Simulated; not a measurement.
# MoS2 (R3m): how far a G0W0 gap depends on its settings, part 2 of 2

unnamed code, plane waves.

## Step 5: Starting from HSE06

input.yaml reads:

```yaml
crystal:
  lattice:
    - [1.5875907324, 0.9165959367, 6.1939396871]
    - [-1.5875907324, 0.9165959367, 6.1939396871]
    - [0.0, -1.8331918734, 6.1939396871]
  atoms:
    - { symbol: Mo, position: [-1.46007e-05, -1.46007e-05, -1.46007e-05] }
    - { symbol: S, position: [0.4170015113, 0.4170015113, 0.4170015113] }
    - { symbol: S, position: [0.2496797561, 0.2496797561, 0.2496797561] }
kpoints:
  mp_grid: { grid: [6, 6, 6] }
hamiltonian:
  xc: hse06
scf:
  occupations: { method: fixed }
gw:
  n_empty_bands: 203
  ecut_chi: 140
  qp_bands: [v2, c2]
  qp_kpoints: band_edges
  screening: { model: contour_deformation }
```

Command:

```bash
> dft run input.yaml --threads 2 --pin off --max-ram 3686MiB --backend cpu --events-out ev --progress --plain --runs-dir out
```

Output:

```text
Warning: RAYON_NUM_THREADS=2 ignored (pool sized by the plan → 2); use --threads N
Engine: dft, aarch64-unknown-linux-gnu
Pseudopotentials: kind: paw
Pseudopotential: Mo, paw, valence charge 14, recommended cutoff 420 eV (normal), Mo.paw
Pseudopotential: S, paw, valence charge 6, recommended cutoff 420 eV (normal), S.paw
Functional definition: HSE06
  parameter a = 0.25
  parameter omega = 0.11/bohr
  exchange = pbe_x - a*pbe_x_sr(omega) + a*exact_x_sr(omega)
  correlation = pbe_c
davidson cushion auto → on  (no smearing: the cushion is to keep the highest requested band from converging to the state above it; pin scf.eigensolver.cushion to override)
Crystal: 3 atoms, lattice volume = 54.080 Å³
Basis set: ecut = 420 eV, 1035 PW (Γ)
Bands: 17, of which v1, the nominal top of the filled ones, is band 13 counted from 1 (12 counted from 0)
Symmetry: 6 space group operations
Space group: R3m (ITA 160), of the structure as read, at distance tolerance 3.8e-5 Å
k-points: 32 of 216 (time reversal used)
Non-local potential: Mo, projectors of the file, l = 0: 3, l = 1: 2, l = 2: 2, l = 3: 1
Non-local potential: S, projectors of the file, l = 0: 2, l = 1: 2, l = 2: 2
PAW form: soft (Blöchl's): semilocal exchange-correlation on the pseudo side does not see the compensation charge
PAW frozen core: Mo, regenerated for the run's functional, and the local potential with it (the file was generated under x = pbe(κ = 0.804, μ = 0.2195149727645171), c = pbe(β = 0.06672455060314922))
PAW frozen core: S, regenerated for the run's functional, and the local potential with it (the file was generated under x = pbe(κ = 0.804, μ = 0.2195149727645171), c = pbe(β = 0.06672455060314922))
PAW one-centre angular grid: Mo, 590 points (default); XC on 64 Gauss nodes
PAW one-centre angular grid: S, 110 points (default); XC on 64 Gauss nodes
Initial density: superposition of atomic densities (neutral atoms: chi_scale 0, normalization atom), corrected by the library's trained network
Initial wavefunctions: pseudopotential atomic-orbital guess
Functional: x = pbe(κ = 0.804, μ = 0.2195149727645171), c = pbe(β = 0.06672455060314922), warm-up for x = pbe(κ = 0.804, μ = 0.2195149727645171) + 0.25 (exact − pbe) at short range (hse, ω = 0.20786987370883472 Å⁻¹), c = pbe(β = 0.06672455060314922); HSE06 as pw.x's `hse` composes it (authors' and Libxc's form: `xc: wpbeh`)
SCF iter   1: F=—  HF=-6762.767560 eV  |F-HF|=—  |Δ(HF+E_count)|=         —  Δρ=5.47e-3  dr2=3.84e-3  ethr=1.77e-3  ⟨swp⟩=5.3  Hψ=2349  notcnv=0
preconditioner: auto → none  [insulator: Δε(μ)=0.956 eV  Ē_g=8.133 eV  n_scr=16 (ndim 8)  ℏωp=21.4 eV  f_vac=0.018]
SCF iter   2: F=—  HF=-6762.772633 eV  |F-HF|=—  |Δ(HF+E_count)|=   5.07e-3  Δρ=2.91e-3  dr2=1.92e-3  ethr=1.48e-5  ⟨swp⟩=4.0  Hψ=1753  notcnv=0
SCF iter   3: F=—  HF=-6762.775577 eV  |F-HF|=—  |Δ(HF+E_count)|=   2.94e-3  Δρ=2.59e-3  dr2=9.90e-3  ethr=7.40e-6  ⟨swp⟩=4.0  Hψ=1651  notcnv=0  recentre
iter 4 solved again at ethr=2.10e-7 eV; its pass at ethr=7.40e-6 eV (dr2=5.47e-5 eV) is discarded
SCF iter   4: F=-6762.774519 eV  HF=-6762.774543 eV  |F-HF|=2.40e-5  |Δ(HF+E_count)|=   1.03e-3  Δρ=3.07e-4  dr2=5.51e-5  ethr=2.10e-7  ⟨swp⟩=3.0  Hψ=2810  notcnv=0
SCF 1 stopped early in 4 iterations: F = -6762.774519 eV  dr2 = 5.51e-5
Initial density: handed on by an earlier stage of this run
Initial wavefunctions: those handed on with the density
Functional: x = pbe(κ = 0.804, μ = 0.2195149727645171) + 0.25 (exact − pbe) at short range (hse, ω = 0.20786987370883472 Å⁻¹), c = pbe(β = 0.06672455060314922); HSE06 as pw.x's `hse` composes it (authors' and Libxc's form: `xc: wpbeh`)
Exchange kernel: α = 0.2500, screened, ω = 0.2079 Å⁻¹, Wigner–Seitz truncation, v(0) = 1044.4313 eV·Å³, q-mesh 6×6×6, nearest image of the exchange supercell L = 19.05 Å, pair-density grid 27×27×27, without the augmentation charges, whose exchange is taken in its separable form by FFT convolution over the k-point mesh (sized by the pseudopotential files, 24×24×40 at the most), smooth part of the exact exchange by density-matrix convolution
Frozen-core exchange: fock
SCF iter   1: F=—  HF=-6765.816419 eV  |F-HF|=—  |Δ(HF+E_count)|=         —  Δρ=1.19e-2  dr2=1.57e-1  ethr=2.12e-6  ⟨swp⟩=6.3  Hψ=2693  notcnv=0
preconditioner: auto → none  [insulator: Δε(μ)=1.464 eV  Ē_g=9.635 eV  n_scr=16 (ndim 8)  ℏωp=21.4 eV  f_vac=0.018]
SCF iter   2: F=—  HF=-6765.854706 eV  |F-HF|=—  |Δ(HF+E_count)|=   3.83e-2  Δρ=1.57e-2  dr2=4.33e-1  ethr=2.12e-6  ⟨swp⟩=5.4  Hψ=2558  notcnv=0  recentre
SCF iter   3: F=—  HF=-6765.787859 eV  |F-HF|=—  |Δ(HF+E_count)|=   6.68e-2  Δρ=3.69e-3  dr2=1.03e-2  ethr=2.12e-6  ⟨swp⟩=5.0  Hψ=2452  notcnv=0
SCF iter   4: F=—  HF=-6765.792992 eV  |F-HF|=—  |Δ(HF+E_count)|=   5.13e-3  Δρ=1.74e-3  dr2=2.09e-3  ethr=2.12e-6  ⟨swp⟩=3.8  Hψ=1795  notcnv=0
SCF iter   5: F=—  HF=-6765.792555 eV  |F-HF|=—  |Δ(HF+E_count)|=   4.37e-4  Δρ=4.90e-4  dr2=1.16e-4  ethr=2.12e-6  ⟨swp⟩=3.0  Hψ=1590  notcnv=0
SCF iter   6: F=—  HF=-6765.792890 eV  |F-HF|=—  |Δ(HF+E_count)|=   3.35e-4  Δρ=3.85e-4  dr2=2.14e-4  ethr=2.04e-7  ⟨swp⟩=3.1  Hψ=1649  notcnv=0
SCF iter   7: F=-6765.792851 eV  HF=-6765.792854 eV  |F-HF|=3.57e-6  |Δ(HF+E_count)|=   3.63e-5  Δρ=4.45e-5  dr2=4.45e-6  ethr=2.04e-7  ⟨swp⟩=3.0  Hψ=1464  notcnv=0
SCF 2 stopped early in 7 iterations: F = -6765.792851 eV  dr2 = 4.45e-6
hybrid outer 1: dexx = +8.900e-3 eV, tail = 1.92e-5 eV
Exchange kernel: α = 0.2500, screened, ω = 0.2079 Å⁻¹, Wigner–Seitz truncation, v(0) = 1044.4313 eV·Å³, q-mesh 6×6×6, nearest image of the exchange supercell L = 19.05 Å, pair-density grid 27×27×27, without the augmentation charges, whose exchange is taken in its separable form by FFT convolution over the k-point mesh (sized by the pseudopotential files, 24×24×40 at the most), smooth part of the exact exchange by density-matrix convolution
Frozen-core exchange: fock
SCF iter   1: F=—  HF=-6765.792821 eV  |F-HF|=—  |Δ(HF+E_count)|=         —  Δρ=4.28e-5  dr2=5.59e-7  ethr=3.69e-7  ⟨swp⟩=3.0  Hψ=1315  notcnv=0
preconditioner: auto → none  [insulator: Δε(μ)=1.427 eV  Ē_g=9.536 eV  n_scr=16 (ndim 8)  ℏωp=21.4 eV  f_vac=0.018]
SCF iter   2: F=—  HF=-6765.792822 eV  |F-HF|=—  |Δ(HF+E_count)|=   2.62e-7  Δρ=2.23e-5  dr2=3.79e-7  ethr=1.87e-9  ⟨swp⟩=4.0  Hψ=1596  notcnv=0
iter 3 solved again at ethr=2.70e-11 eV; its pass at ethr=1.32e-9 eV (dr2=7.01e-9 eV) is discarded
SCF iter   3: F=-6765.792822 eV  HF=-6765.792822 eV  |F-HF|=2.83e-9  |Δ(HF+E_count)|=   7.03e-8  Δρ=7.71e-6  dr2=8.86e-9  ethr=2.70e-11  ⟨swp⟩=3.0  Hψ=2685  notcnv=0
SCF 3 converged in 3 iterations: F = -6765.792822 eV  dr2 = 8.86e-9
hybrid outer 2: dexx = +4.018e-7 eV, tail = 2.52e-8 eV, Δε = 1.14e-3 eV (about 4.48e-5 eV left of the loop's levels)
NSCF: frozen V_eff on 32 k-points
Exchange-term sweep: 0 of 32 (spin, k) points
Exchange-term sweep: 2 of 32 (spin, k) points
Exchange-term sweep: 4 of 32 (spin, k) points
Exchange-term sweep: 5 of 32 (spin, k) points
Exchange-term sweep: 7 of 32 (spin, k) points
Exchange-term sweep: 8 of 32 (spin, k) points
Exchange-term sweep: 10 of 32 (spin, k) points
Exchange-term sweep: 12 of 32 (spin, k) points
Exchange-term sweep: 13 of 32 (spin, k) points
Exchange-term sweep: 15 of 32 (spin, k) points
Exchange-term sweep: 16 of 32 (spin, k) points
Exchange-term sweep: 18 of 32 (spin, k) points
Exchange-term sweep: 20 of 32 (spin, k) points
Exchange-term sweep: 21 of 32 (spin, k) points
Exchange-term sweep: 23 of 32 (spin, k) points
Exchange-term sweep: 24 of 32 (spin, k) points
Exchange-term sweep: 26 of 32 (spin, k) points
Exchange-term sweep: 28 of 32 (spin, k) points
Exchange-term sweep: 29 of 32 (spin, k) points
Exchange-term sweep: 31 of 32 (spin, k) points
Exchange-term sweep: 32 of 32 (spin, k) points
G₀W₀ screening: q 1/32
G₀W₀ screening: q 2/32 (q-point 6)
```

It took 8.7 min on 2 threads of Arm Neoverse V1, shared host.

The run was cut off at its time limit, and its values are not used.

## Step 6: Results

The summary covers parts 1 to 2.

| start | potentials | frequencies | empty bands | cutoff (eV) | mesh | Kohn-Sham gap (eV) | G0W0 gap (eV) |
| --- | --- | --- | --- | --- | --- | --- | --- |
| PBE | PAW | full | 87 | 80 | 6×6×6 | 0.95 | 1.25 |
| PBE | PAW | full | 203 | 140 | 6×6×6 | 0.95 | 1.30 |

Gaps are those on each run's own mesh. Runs that failed or were set aside have no row.

**Reading.** With bands and cutoff raised together, from 87 bands at 80 eV to 203 at 140 eV, the gap moves by +0.05 eV; the steps shown don't fix a limit.
